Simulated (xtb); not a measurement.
# C2H4OSi (SMILES [SiH3]C1=CO1): GFN1-xTB

What is the bond dissociation energy of C2H4OSi at GFN1-xTB? 

The calculation is run with xtb 6.7.1.

### 1 Starting point

C2H4OSi: 8 atoms, total charge 0, spin state singlet. As SMILES, `[SiH3]C1=CO1`. The coordinates come from a GFN2-xTB relaxation. The run starts from this shape.

Bond lengths: Si1–C2 1.848 Å, C2–C3 1.285 Å, C3–O4 1.366 Å, Si1–H5 1.463 Å, Si1–H6 1.463 Å, Si1–H7 1.464 Å, C3–H8 1.063 Å. Angles: Si1–C2–C3 179.3°, C2–C3–O4 73.7°, C2–Si1–H5 108.9°, C2–Si1–H6 108.9°, C2–Si1–H7 103.4°, C2–C3–H8 154.7°, O4–C3–H8 131.6°, H5–Si1–H6 111.0°, H5–Si1–H7 112.1°, H6–Si1–H7 112.2°. A long bond or contact: C2–O4 1.590 Å.

### 2 A geometry optimisation at GFN1-xTB

.CHRG reads:

```
0
```

.UHF reads:

```
0
```

input.xyz reads:

```xyz
8

Si    -0.24827     1.21267    -0.46267
C      0.22553    -0.45144     0.18724
C      0.56840    -1.60701     0.63163
O     -0.79359    -1.62331     0.52997
H     -0.93166     1.04387    -1.74462
H     -1.11786     1.87111     0.51161
H      1.03605     1.89912    -0.60871
H      1.26139    -2.34501     0.95555
```

Launch:

```
$ xtb input.xyz --gfn 1 -o | tee run.log
```

Log:

```text
* xtb version 6.7.1
   ID    Z sym.   atoms
    1   14 Si     1
    2    6 C      2, 3
    3    8 O      4
    4    1 H      5-8

           -------------------------------------------------
          |                Calculation Setup                |
           -------------------------------------------------

          program call               : xtb input.xyz --gfn 1 -o
          coordinate file            : input.xyz
          omp threads                :                     1

           -------------------------------------------------
          |                 G F N 1 - x T B                 |
           -------------------------------------------------

      * Hamiltonian:
        H0-scaling (s, p, d)           1.850000    2.250000    2.000000
        zeta-weighting                 0.000000
      * Dispersion:
        s8                             2.400000
        a1                             0.630000
        a2                             5.000000
        s9                             0.000000
      * Repulsion:
        kExp                           1.500000
        rExp                           1.000000
      * Coulomb:
        alpha                          2.000000
        third order                    atomic
        anisotropic                    false
      * Halogen bond correction:
        rad-scale                      1.300000
        damping                        0.440000

          ...................................................
          :                      SETUP                      :
          :.................................................:
          :  # basis functions                  30          :
          :  # atomic orbitals                  29          :
          :  # shells                           17          :
          :  # electrons                        22          :
          :  # halogen bonds                     0          :
          :  max. iterations                   250          :
          :  Hamiltonian                  GFN1-xTB          :
          :  restarted?                      false          :
          :  GBSA solvation                  false          :
          :  PC potential                    false          :
          :  electronic temp.          300.0000000     K    :
          :  accuracy                    1.0000000          :
          :  -> integral cutoff          0.2500000E+02      :
          :  -> integral neglect         0.1000000E-07      :
          :  -> SCF convergence          0.1000000E-05 Eh   :
          :  -> wf. convergence          0.2000000E-04 e    :
          :  Broyden damping             0.4000000          :
          :  net charge                          0          :
          :  unpaired electrons                  0          :
          ...................................................

 iter      E             dE          RMSdq      gap      omega  full diag
   1    -12.8605421 -0.128605E+02  0.750E+00    3.75       0.0  T
   2    -12.9496808 -0.891387E-01  0.438E+00    2.89       1.0  T
   3    -12.9496431  0.377662E-04  0.173E+00    3.13       1.0  T
[... 7 lines of this table left out ...]
  11    -12.9535706 -0.852491E-10  0.129E-05    3.01    2744.6  T

   *** convergence criteria satisfied after 11 iterations ***

         #    Occupation            Energy/Eh            Energy/eV
      -------------------------------------------------------------
         1        2.0000           -0.7854111             -21.3721
       ...           ...                  ...                  ...
         5        2.0000           -0.5742174             -15.6253
         6        2.0000           -0.5655680             -15.3899
         7        2.0000           -0.5192454             -14.1294
[... 8 lines of this table left out ...]
        16                         -0.1725385              -4.6950
       ...                                ...                  ...
        29                          1.3168026              35.8320
      -------------------------------------------------------------
                  HL-Gap            0.1107147 Eh            3.0127 eV
             Fermi-level           -0.3500872 Eh           -9.5264 eV

 SCC (total)                   0 d,  0 h,  0 min,  0.004 sec
 SCC setup                      ...        0 min,  0.000 sec (  1.543%)
 Dispersion                     ...        0 min,  0.000 sec (  0.655%)
 classical contributions        ...        0 min,  0.000 sec (  0.332%)
 integral evaluation            ...        0 min,  0.001 sec ( 24.166%)
 iterations                     ...        0 min,  0.001 sec ( 30.078%)
 molecular gradient             ...        0 min,  0.002 sec ( 41.255%)
 printout                       ...        0 min,  0.000 sec (  1.845%)

[... 3 lines left out ...]
         :: total energy             -12.816183954468 Eh    ::
[... 39 lines left out ...]
          :   grad. convergence          0.1000000E-02 Eh/α :
[... 43 lines left out ...]
 * total energy  :   -12.8172681 Eh     change       -0.1084173E-02 Eh
[... 33 lines left out ...]
 * total energy  :   -12.8179904 Eh     change       -0.2526117E-03 Eh
[... 35 lines left out ...]
 * total energy  :   -12.8186211 Eh     change       -0.3051801E-03 Eh
[... 33 lines left out ...]
 * total energy  :   -12.8194621 Eh     change       -0.4651521E-03 Eh
[... 33 lines left out ...]
 * total energy  :   -12.8213982 Eh     change       -0.1139932E-02 Eh
[... 33 lines left out ...]
 * total energy  :   -12.8283688 Eh     change       -0.3478255E-02 Eh
[... 33 lines left out ...]
 * total energy  :   -12.8321956 Eh     change       -0.1022329E-01 Eh
[... 33 lines left out ...]
 * total energy  :   -12.8330154 Eh     change       -0.8218556E-03 Eh
[... 35 lines left out ...]
 * total energy  :   -12.8336623 Eh     change       -0.2688676E-03 Eh
[... 37 lines left out ...]
 * total energy  :   -12.8337630 Eh     change       -0.3721783E-04 Eh
[... 47 lines left out ...]
 * total energy  :   -12.8338450 Eh     change       -0.4559846E-04 Eh
[... 33 lines left out ...]
 * total energy  :   -12.8340630 Eh     change       -0.1211849E-02 Eh
[... 36 lines left out ...]
 * total energy  :   -12.8343464 Eh     change       -0.1758108E-03 Eh
[... 33 lines left out ...]
 * total energy  :   -12.8325481 Eh     change        0.2767644E-02 Eh
[... 35 lines left out ...]
 * total energy  :   -12.8374624 Eh     change       -0.8378809E-03 Eh
[... 35 lines left out ...]
 * total energy  :   -12.8398833 Eh     change       -0.5165548E-03 Eh
[... 35 lines left out ...]
 * total energy  :   -12.8409249 Eh     change       -0.5315676E-03 Eh
[... 37 lines left out ...]
 * total energy  :   -12.8417733 Eh     change       -0.4683105E-03 Eh
[... 35 lines left out ...]
 * total energy  :   -12.8421311 Eh     change       -0.1940389E-03 Eh
[... 37 lines left out ...]
 * total energy  :   -12.8422846 Eh     change       -0.6359082E-04 Eh
[... 36 lines left out ...]
 * total energy  :   -12.8423055 Eh     change       -0.9230330E-05 Eh
[... 45 lines left out ...]
 * total energy  :   -12.8423122 Eh     change       -0.7649597E-06 Eh
[... 7 lines left out ...]
 total energy gain   :        -0.0261282 Eh      -16.3957 kcal/mol
[... 50 lines left out ...]
          |                Final Singlepoint                |
[... 20 lines left out ...]
          :  -> wf. convergence          0.2000000E-04 e    :
[... 5 lines left out ...]
 iter      E             dE          RMSdq      gap      omega  full diag
   1    -12.9713349 -0.129713E+02  0.887E-06    3.49       0.0  T
   2    -12.9713349 -0.266454E-13  0.481E-06    3.49    7354.0  T
   3    -12.9713349  0.532907E-14  0.996E-07    3.49   35504.3  T

   *** convergence criteria satisfied after 3 iterations ***

         #    Occupation            Energy/Eh            Energy/eV
      -------------------------------------------------------------
         1        2.0000           -0.8087743             -22.0079
       ...           ...                  ...                  ...
         5        2.0000           -0.5964543             -16.2303
         6        2.0000           -0.5715999             -15.5540
         7        2.0000           -0.5243638             -14.2687
[... 8 lines of this table left out ...]
        16                         -0.1067212              -2.9040
       ...                                ...                  ...
        29                          1.6748464              45.5749
      -------------------------------------------------------------
                  HL-Gap            0.1282209 Eh            3.4891 eV
             Fermi-level           -0.3678116 Eh          -10.0087 eV

 SCC (total)                   0 d,  0 h,  0 min,  0.003 sec
 SCC setup                      ...        0 min,  0.000 sec (  1.061%)
 Dispersion                     ...        0 min,  0.000 sec (  0.389%)
 classical contributions        ...        0 min,  0.000 sec (  0.155%)
 integral evaluation            ...        0 min,  0.001 sec ( 31.697%)
 iterations                     ...        0 min,  0.000 sec (  8.881%)
 molecular gradient             ...        0 min,  0.002 sec ( 55.821%)
 printout                       ...        0 min,  0.000 sec (  1.845%)

         :::::::::::::::::::::::::::::::::::::::::::::::::::::
         ::                     SUMMARY                     ::
         :::::::::::::::::::::::::::::::::::::::::::::::::::::
         :: total energy             -12.842312195306 Eh    ::
         :: gradient norm              0.000561698070 Eh/a0 ::
         :: HOMO-LUMO gap              3.489069395723 eV    ::
         ::.................................................::
         :: SCC energy               -12.971334879228 Eh    ::
         :: -> electrostatic           0.026722884999 Eh    ::
         :: repulsion energy           0.131290001979 Eh    ::
         :: dispersion energy         -0.002267318057 Eh    ::
         :: halogen bond corr.         0.000000000000 Eh    ::
         :: add. restraining           0.000000000000 Eh    ::
         :: total charge               0.000000000000 e     ::
         :::::::::::::::::::::::::::::::::::::::::::::::::::::

           -------------------------------------------------
          |                Property Printout                |
           -------------------------------------------------

    * Orbital Energies and Occupations

         #    Occupation            Energy/Eh            Energy/eV
      -------------------------------------------------------------
         1        2.0000           -0.8087743             -22.0079
         2        2.0000           -0.6877063             -18.7134
         3        2.0000           -0.6525084             -17.7557
[... 18 lines of this table left out ...]
        22                          0.0533443               1.4516
       ...                                ...                  ...
        29                          1.6748464              45.5749
      -------------------------------------------------------------
                  HL-Gap            0.1282209 Eh            3.4891 eV
             Fermi-level           -0.3678116 Eh          -10.0087 eV

  Mulliken/CM5 charges         n(s)   n(p)   n(d)
     1Si    0.30526  0.02188   1.157  1.764  0.774
     2C     0.00137  0.02485   1.479  2.520  0.000
     3C     0.20490  0.18234   1.035  2.760  0.000
[... 4 lines of this table left out ...]
     8H     0.05463  0.11564   0.945  0.000  0.000

Wiberg/Mayer (AO) data.
largest (>0.10) Wiberg bond orders for each atom

 ---------------------------------------------------------------------------
     #   Z sym  total        # sym  WBO       # sym  WBO       # sym  WBO
 ---------------------------------------------------------------------------
     1  14 Si   4.437 --     4 O    1.025     5 H    0.942     7 H    0.929
                             6 H    0.929     2 C    0.543
     2   6 C    2.992 --     3 C    1.959     1 Si   0.543     4 O    0.445
[... 5 lines of this table left out ...]
     8   1 H    1.006 --     3 C    0.968
 ---------------------------------------------------------------------------

Topologies differ in total number of bonds
Writing topology from bond orders to xtbtopo.mol

 dipole moment from electron density (au)
     X       Y       Z
   0.3452  -1.0365   0.3939  total (Debye):    2.952

           -------------------------------------------------
          |                Geometry Summary                 |
           -------------------------------------------------

      molecular mass/u    :       72.1381384
   center of mass at/Å    :        0.0271061      -0.0825903       0.0332257
  moments of inertia/u·Å² :        0.2731265E+02   0.9015396E+02   0.1113971E+03
rotational constants/cm⁻¹ :        0.6172098E+00   0.1869871E+00   0.1513291E+00

 * 7 selected distances

     #   Z          #   Z                                           value/Å
     2   6 C        3   6 C                                       1.2888157
     1  14 Si       4   8 O                                       1.6966660 (max)
     3   6 C        4   8 O                                       1.4019595
     1  14 Si       5   1 H                                       1.4592168
     1  14 Si       6   1 H                                       1.4486795
     1  14 Si       7   1 H                                       1.4487198
     3   6 C        8   1 H                                       1.0725338 (min)

 * 5 distinct bonds (by element types)

   Z      Z             #   av. dist./Å        max./Å        min./Å
   1 H    6 C           1     1.0725338     1.0725338     1.0725338
   6 C    6 C           1     1.2888157     1.2888157     1.2888157
   6 C    8 O           1     1.4019595     1.4019595     1.4019595
   1 H   14 Si          3     1.4522054     1.4592168     1.4486795
   8 O   14 Si          1     1.6966660     1.6966660     1.6966660

optimized geometry written to: xtbopt.xyz

           -------------------------------------------------
          | TOTAL ENERGY              -12.842312195306 Eh   |
          | GRADIENT NORM               0.000561698070 Eh/α |
          | HOMO-LUMO GAP               3.489069395723 eV   |
           -------------------------------------------------

------------------------------------------------------------------------
------------------------------------------------------------------------
 total:
 * wall-time:     0 d,  0 h,  0 min,  0.169 sec
 *  cpu-time:     0 d,  0 h,  0 min,  0.169 sec
 * ratio c/w:     1.000 speedup
 SCF:
 * wall-time:     0 d,  0 h,  0 min,  0.004 sec
 *  cpu-time:     0 d,  0 h,  0 min,  0.004 sec
 * ratio c/w:     1.000 speedup
 ANC optimizer:
 * wall-time:     0 d,  0 h,  0 min,  0.161 sec
 *  cpu-time:     0 d,  0 h,  0 min,  0.161 sec
 * ratio c/w:     1.000 speedup
```

Standard error:

```text
normal termination of xtb
```

It also wrote xtbopt.xyz:

```text
8
 energy: -12.842312195306 gnorm: 0.000561698070 xtb: 6.7.1
Si          -0.35209130088228        0.86810598919190       -0.40706469987356
C            0.85084224887728       -0.16692858627298        0.96256583016618
C            0.57216326114046       -1.38902837359222        0.66280653880162
O           -0.27801638461401       -0.82341679556901       -0.29780165828540
H           -1.32620122379945        0.92629225433577       -1.49197830668269
H           -0.98357159916430        1.53245383852047        0.71478492627212
H            0.84365247830700        1.50291663850571       -0.92281733591728
H            0.67321252013535       -2.45039496511964        0.77950470551900
```

Wall time 0.19 s (1 thread of Intel Xeon 6975P-C (Granite Rapids), shared host).

The path in brief:

| step | energy from the first frame kept (eV) |
| --- | --- |
| 0 | 0.0000 |
| 2 | -0.0423 |
| 4 | -0.0580 |
| 6 | -0.0765 |
| 8 | -0.1109 |
| 10 | -0.2369 |
| 12 | -0.1575 |
| 14 | -0.4356 |
| 16 | -0.4683 |
| 18 | -0.4773 |
| 20 | -0.4793 |
| 22 | -0.4535 |
| 24 | -0.4894 |
| 26 | -0.5206 |
| 28 | -0.5562 |
| 30 | -0.6308 |
| 32 | -0.6588 |
| 34 | -0.6836 |
| 36 | -0.7008 |
| 38 | -0.7085 |
| 40 | -0.7106 |
| 42 | -0.7110 |
| 43 | -0.7110 |

After the run. Bond lengths: Si1–C2 2.096 Å, C2–C3 1.289 Å, Si1–O4 1.697 Å, C3–O4 1.402 Å, Si1–H5 1.459 Å, Si1–H6 1.449 Å, Si1–H7 1.449 Å, C3–H8 1.073 Å. Some angles: Si1–C2–C3 101.1°, C2–Si1–O4 56.0°, C2–C3–O4 84.7°, Si1–O4–C3 118.2°, C2–Si1–H5 152.7°, C2–Si1–H6 88.3°, C2–Si1–H7 88.6°, O4–Si1–H5 96.7°, O4–Si1–H6 115.2°, O4–Si1–H7 115.1°.

(Continued in part 2 of 3.)
